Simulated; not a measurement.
# Na2Au: one candidate structure, part 3 of 4

Where does Na2Au go from the start given, cuprite type (Pn-3m, No. 224)?

DFT PBE, scalar-relativistic, plane waves, PAW. The steps go on from the part before.

### Step 6. Rattled and relaxed without symmetry


Atoms are moved at random (σ = 0.15 Å a coordinate) and the cell is strained at random by about 1.5 %.

The input, input.yaml:

```yaml
crystal:
  lattice:
    - [6.3018452597, -0.0253479912, -0.0989728694]
    - [-0.0253479912, 6.4817984383, 0.0775992062]
    - [-0.0989728694, 0.0775992062, 6.3573921658]
  atoms:
    - { symbol: Na, position: [0.2318112055, 0.2519792745, 0.2413756732] }
    - { symbol: Na, position: [0.2493557155, 0.7264534502, 0.7560805238] }
    - { symbol: Na, position: [0.742929748, 0.7416426887, 0.2285542072] }
    - { symbol: Na, position: [0.730865707, 0.2583313405, 0.7690721291] }
    - { symbol: Au, position: [0.0259027157, 0.0016361427, 0.0098450333] }
    - { symbol: Au, position: [0.5191349083, 0.5199571035, 0.4950724334] }
basis:
  ecutwfc: 420
kpoints:
  mp_grid: { grid: [4, 4, 4] }
hamiltonian:
  xc: pbe
scf:
  occupations: { method: gaussian, width: 0.1 }
output:
  forces: true
  stress: true
  eigenvalues: true
relax:
  adjacent_minimum: "off"
  f_tol: 0.015
  max_steps: 120
  cell: { stress_tol: 0.15 }
```

Launch:

```sh
dft run input.yaml --threads 1 --pin off --max-ram 2560MiB --backend cpu --events-out ev --progress --plain --runs-dir out
```

Log:

```text
Warning: RAYON_NUM_THREADS=1 ignored (pool sized by the plan → 1); use --threads N
Engine: dft, x86_64-unknown-linux-gnu
Pseudopotentials: kind: paw
Pseudopotential: Na, paw, valence charge 9, recommended cutoff 420 eV (normal), Na.paw
Pseudopotential: Au, paw, valence charge 19, recommended cutoff 420 eV (normal), Au.paw
Functional definition: PBE
  parameter kappa = 0.804
  parameter beta = 0.06672455060314922
  exchange = pbe_x(kappa = kappa, mu = beta*pi^2/3)
  correlation = pbe_c(beta = beta)
Crystal: 6 atoms, lattice volume = 259.577 Å³
Basis set: ecut = 420 eV, 5067 PW (Γ), exchange–correlation on 90×90×90 points (8 copies of the dense FFT grid, shifted against one another)
Bands: 45, of which v1, the nominal top of the filled ones, is band 37 counted from 1 (36 counted from 0)
Symmetry: 1 space group operations
Space group: P1 (ITA 1), of the structure as read, at distance tolerance 6.4e-5 Å
k-points: 36 of 64 (time reversal used)
Non-local potential: Na, projectors of the file, l = 0: 3, l = 1: 2, l = 2: 1
Non-local potential: Au, projectors of the file, l = 0: 3, l = 1: 2, l = 2: 2, l = 3: 1
PAW form: soft (Blöchl's): semilocal exchange-correlation on the pseudo side does not see the compensation charge
PAW one-centre angular grid: Na, 110 points (default); XC on 64 Gauss nodes
PAW one-centre angular grid: Au, 590 points (default); XC on 64 Gauss nodes
Initial density: superposition of atomic densities (neutral atoms: chi_scale 0, normalization atom), corrected by the library's trained network
Initial wavefunctions: pseudopotential atomic-orbital guess
Functional: x = pbe(κ = 0.804, μ = 0.2195149727645171), c = pbe(β = 0.06672455060314922)
SCF iter   1: F=—  HF=-32243.683907 eV  |F-HF|=—  |Δ(HF+E_count)|=         —  Δρ=1.89e-3  dr2=1.54e-2  ethr=1.77e-3  ⟨swp⟩=8.8  Hψ=6490  notcnv=0
preconditioner: auto → LDOS  [metal: Δε(μ)=0.007 eV  Ē_g=5.662 eV  σ=0.100 eV  W_gap=0.04  n_scr=48 (ndim 8)  ℏωp=11.8 eV  f_vac=0.338  D(μ)=5.26/eV (n_scr^D=26)  β→1.0]
SCF iter   2: F=—  HF=-32243.685699 eV  |F-HF|=—  |Δ(HF+E_count)|=   1.79e-3  Δρ=8.94e-4  dr2=2.61e-3  ethr=2.08e-5  ⟨swp⟩=3.0  Hψ=3237  notcnv=0
SCF iter   3: F=—  HF=-32243.686077 eV  |F-HF|=—  |Δ(HF+E_count)|=   3.78e-4  Δρ=8.14e-4  dr2=2.34e-3  ethr=3.52e-6  ⟨swp⟩=2.0  Hψ=2841  notcnv=0
SCF iter   4: F=—  HF=-32243.685535 eV  |F-HF|=—  |Δ(HF+E_count)|=   5.42e-4  Δρ=1.90e-4  dr2=1.92e-4  ethr=3.17e-6  ⟨swp⟩=2.0  Hψ=2775  notcnv=0
SCF iter   5: F=—  HF=-32243.685533 eV  |F-HF|=—  |Δ(HF+E_count)|=   2.04e-6  Δρ=7.70e-5  dr2=3.38e-5  ethr=2.60e-7  ⟨swp⟩=2.0  Hψ=2021  notcnv=0
SCF iter   6: F=—  HF=-32243.685474 eV  |F-HF|=—  |Δ(HF+E_count)|=   5.85e-5  Δρ=2.74e-5  dr2=4.39e-6  ethr=4.57e-8  ⟨swp⟩=2.0  Hψ=2021  notcnv=0
SCF iter   7: F=—  HF=-32243.685476 eV  |F-HF|=—  |Δ(HF+E_count)|=   1.74e-6  Δρ=1.38e-5  dr2=9.41e-7  ethr=5.94e-9  ⟨swp⟩=2.0  Hψ=2021  notcnv=0
SCF iter   8: F=—  HF=-32243.685476 eV  |F-HF|=—  |Δ(HF+E_count)|=   3.79e-7  Δρ=5.94e-6  dr2=2.63e-7  ethr=1.27e-9  ⟨swp⟩=2.0  Hψ=2453  notcnv=0
SCF iter   9: F=—  HF=-32243.685477 eV  |F-HF|=—  |Δ(HF+E_count)|=   9.53e-8  Δρ=5.27e-6  dr2=1.00e-7  ethr=1.35e-10  ⟨swp⟩=10.3  Hψ=6578  notcnv=0
SCF iter  10: F=-32243.685477 eV  HF=-32243.685477 eV  |F-HF|=2.24e-9  |Δ(HF+E_count)|=   1.42e-8  Δρ=1.71e-6  dr2=1.55e-8  ethr=1.35e-10  ⟨swp⟩=4.6  Hψ=5249  notcnv=0
SCF 1 converged in 10 iterations: F = -32243.685477 eV  dr2 = 1.55e-8
relax step   1: F+E_penalty+E_count = -32243.68547658 eV  Δ(F+E_penalty+E_count) = +0.000e0 eV  max|allowed force component| = 7.174e-1 eV/Å  Δτ_max = 0.0000 Å  P = +0.466 GPa  Ω = 259.577 Å³  (10 SCF iters, dr2 threshold 1.00e-7 eV, accepted)
[... from here on, the SCF cycles and remarks between the steps are left out ...]
relax step   2: F+E_penalty+E_count = -32243.85283241 eV  Δ(F+E_penalty+E_count) = -1.674e-1 eV  max|allowed force component| = 2.310e-1 eV/Å  Δτ_max = 0.1719 Å  P = +0.274 GPa  Ω = 257.275 Å³  energy of the carried Pulay correction = +1.331e-4 eV  (8 SCF iters, dr2 threshold 6.00e-7 eV, accepted)
relax step   3: F+E_penalty+E_count = -32243.97680843 eV  Δ(F+E_penalty+E_count) = -1.240e-1 eV  max|allowed force component| = 1.775e-1 eV/Å  Δτ_max = 0.2000 Å  P = +0.132 GPa  Ω = 254.010 Å³  energy of the carried Pulay correction = +3.239e-4 eV  (9 SCF iters, dr2 threshold 6.00e-7 eV, accepted)
relax step   4: F+E_penalty+E_count = -32244.11620145 eV  Δ(F+E_penalty+E_count) = -1.394e-1 eV  max|allowed force component| = 2.454e-1 eV/Å  Δτ_max = 0.1919 Å  P = -0.063 GPa  Ω = 249.101 Å³  energy of the carried Pulay correction = +6.153e-4 eV  (8 SCF iters, dr2 threshold 6.00e-7 eV, accepted)
relax step   5: F+E_penalty+E_count = -32244.27581081 eV  Δ(F+E_penalty+E_count) = -1.596e-1 eV  max|allowed force component| = 2.135e-1 eV/Å  Δτ_max = 0.1951 Å  P = -0.479 GPa  Ω = 243.239 Å³  energy of the carried Pulay correction = +9.708e-4 eV  (8 SCF iters, dr2 threshold 6.00e-7 eV, accepted)
relax step   6: F+E_penalty+E_count = -32244.45743924 eV  Δ(F+E_penalty+E_count) = -1.816e-1 eV  max|allowed force component| = 2.390e-1 eV/Å  Δτ_max = 0.1949 Å  P = -0.900 GPa  Ω = 234.782 Å³  energy of the carried Pulay correction = +1.499e-3 eV  (8 SCF iters, dr2 threshold 6.00e-7 eV, accepted)
relax step   7: F+E_penalty+E_count = -32244.63678535 eV  Δ(F+E_penalty+E_count) = -1.793e-1 eV  max|allowed force component| = 2.332e-1 eV/Å  Δτ_max = 0.1902 Å  P = -1.090 GPa  Ω = 224.995 Å³  energy of the carried Pulay correction = +2.133e-3 eV  (8 SCF iters, dr2 threshold 6.00e-7 eV, accepted)
relax step   8: F+E_penalty+E_count = -32244.74431077 eV  Δ(F+E_penalty+E_count) = -1.075e-1 eV  max|allowed force component| = 2.889e-1 eV/Å  Δτ_max = 0.1950 Å  P = -0.698 GPa  Ω = 212.315 Å³  energy of the carried Pulay correction = +2.993e-3 eV  (8 SCF iters, dr2 threshold 6.00e-7 eV, accepted)
relax step   9: F+E_penalty+E_count = -32244.87163307 eV  Δ(F+E_penalty+E_count) = -1.273e-1 eV  max|allowed force component| = 1.690e-1 eV/Å  Δτ_max = 0.2000 Å  P = -0.264 GPa  Ω = 204.728 Å³  energy of the carried Pulay correction = +3.531e-3 eV  (8 SCF iters, dr2 threshold 6.00e-7 eV, accepted)
relax step  10: F+E_penalty+E_count = -32244.96062354 eV  Δ(F+E_penalty+E_count) = -8.899e-2 eV  max|allowed force component| = 6.943e-2 eV/Å  Δτ_max = 0.2000 Å  P = -0.048 GPa  Ω = 200.913 Å³  energy of the carried Pulay correction = +3.808e-3 eV  (8 SCF iters, dr2 threshold 6.00e-7 eV, accepted)
relax step  11: F+E_penalty+E_count = -32244.98738935 eV  Δ(F+E_penalty+E_count) = -2.677e-2 eV  max|allowed force component| = 1.915e-1 eV/Å  Δτ_max = 0.1955 Å  P = +0.410 GPa  Ω = 196.779 Å³  energy of the carried Pulay correction = +4.113e-3 eV  (8 SCF iters, dr2 threshold 6.00e-7 eV, accepted)
relax step  12: F+E_penalty+E_count = -32245.05471608 eV  Δ(F+E_penalty+E_count) = -6.733e-2 eV  max|allowed force component| = 7.566e-2 eV/Å  Δτ_max = 0.2000 Å  P = +0.361 GPa  Ω = 198.943 Å³  energy of the carried Pulay correction = +3.952e-3 eV  (8 SCF iters, dr2 threshold 6.00e-7 eV, accepted)
relax step  13: F+E_penalty+E_count = -32245.08376623 eV  Δ(F+E_penalty+E_count) = -2.905e-2 eV  max|allowed force component| = 2.995e-2 eV/Å  Δτ_max = 0.2000 Å  P = +0.082 GPa  Ω = 203.108 Å³  energy of the carried Pulay correction = +3.648e-3 eV  (8 SCF iters, dr2 threshold 6.00e-7 eV, accepted)
relax step  14: F+E_penalty+E_count = -32245.09092030 eV  Δ(F+E_penalty+E_count) = -7.154e-3 eV  max|allowed force component| = 3.326e-2 eV/Å  Δτ_max = 0.1950 Å  P = -0.172 GPa  Ω = 205.314 Å³  energy of the carried Pulay correction = +3.488e-3 eV  (9 SCF iters, dr2 threshold 6.38e-8 eV, accepted)
relax step  15: F+E_penalty+E_count = -32245.10563952 eV  Δ(F+E_penalty+E_count) = -1.472e-2 eV  max|allowed force component| = 2.287e-2 eV/Å  Δτ_max = 0.2000 Å  P = -0.098 GPa  Ω = 200.709 Å³  energy of the carried Pulay correction = +3.823e-3 eV  (9 SCF iters, dr2 threshold 2.01e-7 eV, accepted)
relax step  16: F+E_penalty+E_count = -32245.11462672 eV  Δ(F+E_penalty+E_count) = -8.987e-3 eV  max|allowed force component| = 2.163e-2 eV/Å  Δτ_max = 0.1950 Å  P = -0.009 GPa  Ω = 195.786 Å³  energy of the carried Pulay correction = +4.187e-3 eV  (9 SCF iters, dr2 threshold 1.25e-7 eV, accepted)
relax step  17: F+E_penalty+E_count = -32245.13013160 eV  Δ(F+E_penalty+E_count) = -1.550e-2 eV  max|allowed force component| = 5.158e-2 eV/Å  Δτ_max = 0.1404 Å  P = +0.256 GPa  Ω = 188.969 Å³  energy of the carried Pulay correction = +4.705e-3 eV  (8 SCF iters, dr2 threshold 2.18e-7 eV, accepted)
relax step  18: F+E_penalty+E_count = -32245.16145795 eV  Δ(F+E_penalty+E_count) = -3.133e-2 eV  max|allowed force component| = 1.240e-1 eV/Å  Δτ_max = 0.1954 Å  P = -0.029 GPa  Ω = 186.466 Å³  energy of the carried Pulay correction = +4.900e-3 eV  (8 SCF iters, dr2 threshold 6.00e-7 eV, accepted)
relax step  19: F+E_penalty+E_count = -32245.23680275 eV  Δ(F+E_penalty+E_count) = -7.534e-2 eV  max|allowed force component| = 1.196e-1 eV/Å  Δτ_max = 0.1481 Å  P = +0.372 GPa  Ω = 179.031 Å³  energy of the carried Pulay correction = +5.490e-3 eV  (8 SCF iters, dr2 threshold 6.00e-7 eV, accepted)
relax step  20: F+E_penalty+E_count = -32245.32867805 eV  Δ(F+E_penalty+E_count) = -9.188e-2 eV  max|allowed force component| = 9.248e-2 eV/Å  Δτ_max = 0.1950 Å  P = +0.220 GPa  Ω = 177.007 Å³  energy of the carried Pulay correction = +5.654e-3 eV  (7 SCF iters, dr2 threshold 6.00e-7 eV, accepted)
relax step  21: F+E_penalty+E_count = -32245.35762113 eV  Δ(F+E_penalty+E_count) = -2.894e-2 eV  max|allowed force component| = 1.673e-1 eV/Å  Δτ_max = 0.1922 Å  P = +0.136 GPa  Ω = 178.052 Å³  energy of the carried Pulay correction = +5.569e-3 eV  (8 SCF iters, dr2 threshold 6.00e-7 eV, accepted)
relax step  22: F+E_penalty+E_count = -32245.41767834 eV  Δ(F+E_penalty+E_count) = -6.006e-2 eV  max|allowed force component| = 1.293e-1 eV/Å  Δτ_max = 0.1906 Å  P = +0.011 GPa  Ω = 176.775 Å³  energy of the carried Pulay correction = +5.673e-3 eV  (8 SCF iters, dr2 threshold 6.00e-7 eV, accepted)
relax step  23: F+E_penalty+E_count = -32245.46765309 eV  Δ(F+E_penalty+E_count) = -4.997e-2 eV  max|allowed force component| = 1.336e-1 eV/Å  Δτ_max = 0.1957 Å  P = -0.099 GPa  Ω = 176.413 Å³  energy of the carried Pulay correction = +5.702e-3 eV  (9 SCF iters, dr2 threshold 6.00e-7 eV, accepted)
relax step  24: F+E_penalty+E_count = -32245.44521888 eV  Δ(F+E_penalty+E_count) = +2.243e-2 eV  max|allowed force component| = 2.283e-1 eV/Å  Δτ_max = 0.1935 Å  P = +0.427 GPa  Ω = 171.775 Å³  energy of the carried Pulay correction = +6.085e-3 eV  (8 SCF iters, dr2 threshold 6.00e-7 eV, rejected (line search))
relax step  25: F+E_penalty+E_count = -32245.48648298 eV  Δ(F+E_penalty+E_count) = -1.883e-2 eV  max|allowed force component| = 7.801e-3 eV/Å  Δτ_max = 0.0790 Å  P = +0.007 GPa  Ω = 174.932 Å³  energy of the carried Pulay correction = +5.824e-3 eV  (12 SCF iters, accepted)
relax step  26: F+E_penalty+E_count = -32245.48378177 eV  Δ(F+E_penalty+E_count) = +2.701e-3 eV  max|allowed force component| = 7.804e-3 eV/Å  Δτ_max = 0.0000 Å  P = +0.012 GPa  Ω = 174.932 Å³  stress off target by 1.13e-1 GPa  SCF on the basis re-selected at this cell (its energy is not comparable with the rows above)  (9 SCF iters)
basis re-selected at this cell: Δ(F+E_penalty+E_count) = +2.701e-3 eV, ΔP = +0.005 GPa vs the last step (what re-selecting the basis moved, of the pressure what is left beyond the Pulay correction that the steps carried, after the strain that the cell walked since its last selection, with what the two solves' SCF thresholds leave and, on support functions, any second-order correction that the steps lacked; it is no measure of the basis error at this ecutwfc). The dense FFT grid was sized anew with the basis: this SCF ran on 36×48×36 points, the steps before it on 45×45×45, so part of this shift can come from that change (see relax.cell in the input reference). This SCF's stress stands 1.13e-1 GPa from its target on what of the cell is left free (relax.cell.stress_tol is 1.50e-1 GPa) and its largest allowed force component is 7.80e-3 eV/Å (relax.f_tol is 1.50e-2 eV/Å): within both
SCF converged after 9 iterations
Free energy (F): -32245.483782 eV
Harris-Foulkes:  -32245.483782 eV  (|F-HF|=7.28e-12)
Internal energy: -32245.464695 eV  (E = F + TS)
E sigma→0 (E₀):  -32245.474238 eV
Entropy (-TS):   -0.019087 eV (-3.181 meV/atom)
Fermi energy:    5.181618 eV
--- Per-component energies (eV) ---
  E_band       = -1813.302062
  E_kinetic    = 1697.125646
  E_local      = -11695.382725  (includes V_loc(G=0)·N_el)
  E_nonlocal   = 606.319824
  E_hartree    = 4606.934773
  E_xc         = -611.459451
  E_vxc        = -749.630263  (∫ρ·V_xc dr)
  E_paw        = -20466.654845  (= ΣΔE_a)
  E_vpaw       = -885.607032  (= ΣTr[D̂ρ^β])
  E_aug_tail   = 0.002700  (compensation charges beyond the density's cutoff)
  E_ewald      = -6382.350616
  E_smearing   = -0.019087  (= −TS)
  E_closure    = -0.000000  (closes the sum)
  Σ components = -32245.483782   (vs F -32245.483782, Δ=0.00e0)
--- Forces (eV/Å), atoms counted from 1 ---
  atom   1  Na    -0.00410997    -0.00660081     0.00084741
  atom   2  Na     0.00498153     0.00026215    -0.00780426
  atom   3  Na    -0.00498773     0.00273487    -0.00284878
  atom   4  Na     0.00365717     0.00178167     0.00593815
  atom   5  Au    -0.00052621    -0.00089554     0.00311962
  atom   6  Au     0.00098306     0.00271561     0.00074788
  max |Σ_I F_I| component: 2.15e-6 eV/Å
--- Stress (GPa, compression-positive) ---
        0.017023       0.047433       0.014028
        0.047433       0.090075      -0.005677
        0.014028      -0.005677      -0.071870
  P = ⅓ Tr σ = 0.0117 GPa (0.117 kbar)
--- Band table (eV; the first three rows and the last of 36) ---
  k-point 0: bands = ["-99.9648", "-99.9626", "-51.4108", "-51.4098", "-51.4095", "-51.4085", "-51.4079", "-51.4073", "-47.3252", "-47.3234", "-47.3220", "-47.3203", "-19.2670", "-19.2666", "-19.2656", "-19.2635", "-19.2626", "-19.2572", "-19.2340", "-19.2330", "-19.2317", "-19.2304", "-19.2291", "-19.2273", "0.2365", "1.2072", "1.2556", "1.3198", "1.3208", "1.3282", "1.4644", "1.4739", "1.4797", "1.4804", "1.5532", "2.2506", "4.5386", "6.9292", "7.1925", "8.2185", "9.0374", "9.0929", "9.2740", "9.9911", "10.1980"]
[... 3 lines left out ...]
--- Relaxed structure (25 steps of the walk, 24 accepted, 1 SCFs on fresh bases) ---
  F+E_penalty+E_count = -32245.48378177 eV   max|allowed force component| = 7.804e-3 eV/Å   (the final SCF, on the basis selected at the relaxed cell)
  cell:  # Å, volume = 174.9323 Å³
    - [4.887825598077461, -0.015814910964584816, -0.004777992998362193]
    - [-0.007423328956933068, 7.150841804604527, -0.012768667197461094]
    - [-0.0031225322685339146, 0.013268274707653835, 5.004915873200484]
  atoms:
    - { symbol: Na, position: [0.1662705278649495, 0.24796955263756237, 0.49913824777864796] }
    - { symbol: Na, position: [0.16681596375777297, 0.7531384705353108, 0.5015760008117256] }
    - { symbol: Na, position: [0.6664915955888987, 0.7466305542092325, 0.0007447294249375599] }
    - { symbol: Na, position: [0.6671192469486954, 0.2523463089937482, 0.9988197449665324] }
    - { symbol: Au, position: [0.16683005700990525, 3.751454545458167e-5, -3.590973953905449e-5] }
    - { symbol: Au, position: [0.6664726088297784, 0.49987759917869146, 0.4997571867576956] }
```

It took 13 min on 1 thread of Intel Xeon Platinum 8259CL at 2.50GHz (Skylake/Cascade Lake), shared host; peak memory 0.83 GiB.

Step by step:

```csv
step,energy from step 1 (eV/cell),largest force component (eV/Å),pressure (GPa),volume (Å³)
1,0.0000,0.7174,0.47,259.58
2,-0.1674,0.2310,0.27,257.27
3,-0.2913,0.1775,0.13,254.01
4,-0.4307,0.2454,-0.06,249.10
5,-0.5903,0.2135,-0.48,243.24
6,-0.7720,0.2390,-0.90,234.78
7,-0.9513,0.2332,-1.09,224.99
8,-1.0588,0.2889,-0.70,212.32
9,-1.1862,0.1690,-0.26,204.73
10,-1.2751,0.0694,-0.05,200.91
11,-1.3019,0.1915,0.41,196.78
12,-1.3692,0.0757,0.36,198.94
13,-1.3983,0.0300,0.08,203.11
14,-1.4054,0.0333,-0.17,205.31
15,-1.4202,0.0229,-0.10,200.71
16,-1.4291,0.0216,-0.01,195.79
17,-1.4447,0.0516,0.26,188.97
18,-1.4760,0.1240,-0.03,186.47
19,-1.5513,0.1196,0.37,179.03
20,-1.6432,0.0925,0.22,177.01
21,-1.6721,0.1673,0.14,178.05
22,-1.7322,0.1293,0.01,176.78
23,-1.7822,0.1336,-0.10,176.41
24,-1.7597,0.2283,0.43,171.77
25,-1.8010,0.0078,0.01,174.93
26,-1.7983,0.0078,0.01,174.93
```

Step 1 is the start. Step 26 repeats the geometry before it on a plane-wave basis chosen anew for that cell, so its energy need not be comparable with the rows above. Step 24 was tried and not accepted.

|  | before | after | change |
| --- | --- | --- | --- |
| a (Å) | 6.303 | 4.888 | -22.4 % |
| b (Å) | 6.482 | 7.151 | +10.3 % |
| c (Å) | 6.359 | 5.005 | -21.3 % |
| α (°) | 88.61 | 89.95 | +1.5 % |
| β (°) | 91.79 | 90.09 | -1.9 % |
| γ (°) | 90.47 | 90.24 | -0.2 % |
| volume (Å³/atom) | 43.26 | 29.16 | -32.6 % |
| shortest distance (Å) | 2.539 | 3.031 | +19.4 % |
| space group (0.01 Å) | P1 | P-1 | changed |

Against the unmoved cell on the same mesh the energy changed by -281.0 meV/atom and the volume by -34.5 %; the space group found is Immm at a tolerance of 0.1 Å. It fell into a lower structure: the start was a saddle or a shallow minimum. That structure is relaxed properly next.

### Step 7. Probe: one point at the start (the lower structure)

The input, input.yaml:

```yaml
crystal:
  lattice:
    - [-2.4439267592, 2.5024672173, 3.5754285288]
    - [2.4439267592, -2.5024672173, 3.5754285288]
    - [2.4439267592, 2.5024672173, -3.5754285288]
  atoms:
    - { symbol: Na, position: [0.7526575034, 0.7526575034, 0.0] }
    - { symbol: Na, position: [0.2473424966, 0.2473424966, 0.0] }
    - { symbol: Au, position: [0.5, 0.0, 0.5] }
basis:
  ecutwfc: 420
kpoints:
  mp_grid: { grid: [6, 6, 6] }
hamiltonian:
  xc: pbe
scf:
  occupations: { method: gaussian, width: 0.1 }
  lower_state_search: "off"
output:
  forces: true
  stress: true
  eigenvalues: true
```

Launch:

```sh
dft run input.yaml --threads 1 --pin off --max-ram 2560MiB --backend cpu --events-out ev --progress --plain --runs-dir out
```

Log, cut to the lines that bear on the results:

```text
Warning: RAYON_NUM_THREADS=1 ignored (pool sized by the plan → 1); use --threads N
[...]
Pseudopotentials: kind: paw
Pseudopotential: Na, paw, valence charge 9, recommended cutoff 420 eV (normal), Na.paw
Pseudopotential: Au, paw, valence charge 19, recommended cutoff 420 eV (normal), Au.paw
Functional definition: PBE
[...]
Crystal: 3 atoms, lattice volume = 87.467 Å³
[...]
Fermi energy:    5.085583 eV
[...]
--- Forces (eV/Å), atoms counted from 1 ---
  atom   1  Na     0.00000000    -0.00000000     0.00162784
  atom   2  Na     0.00000000     0.00000000    -0.00162784
  atom   3  Au     0.00000000    -0.00000000     0.00000000
[...]
--- Stress (GPa, compression-positive) ---
        0.191482      -0.000000       0.000000
       -0.000000      -0.076565       0.000000
        0.000000       0.000000      -0.060059
  P = ⅓ Tr σ = 0.0183 GPa (0.183 kbar)
--- Band table (eV; the first three rows and the last of 46) ---
[... band rows left out ...]
[...]
```

It took 3.9 s on 1 thread of Intel Xeon Platinum 8259CL at 2.50GHz (Skylake/Cascade Lake), shared host; peak memory 0.42 GiB.

From the probe: pressure 0.0 GPa, largest force 0.00 eV/Å, gap on this mesh none (metal). By this gap the next run takes a mesh of 14×14×14.

(Continued in part 4 of 4.)
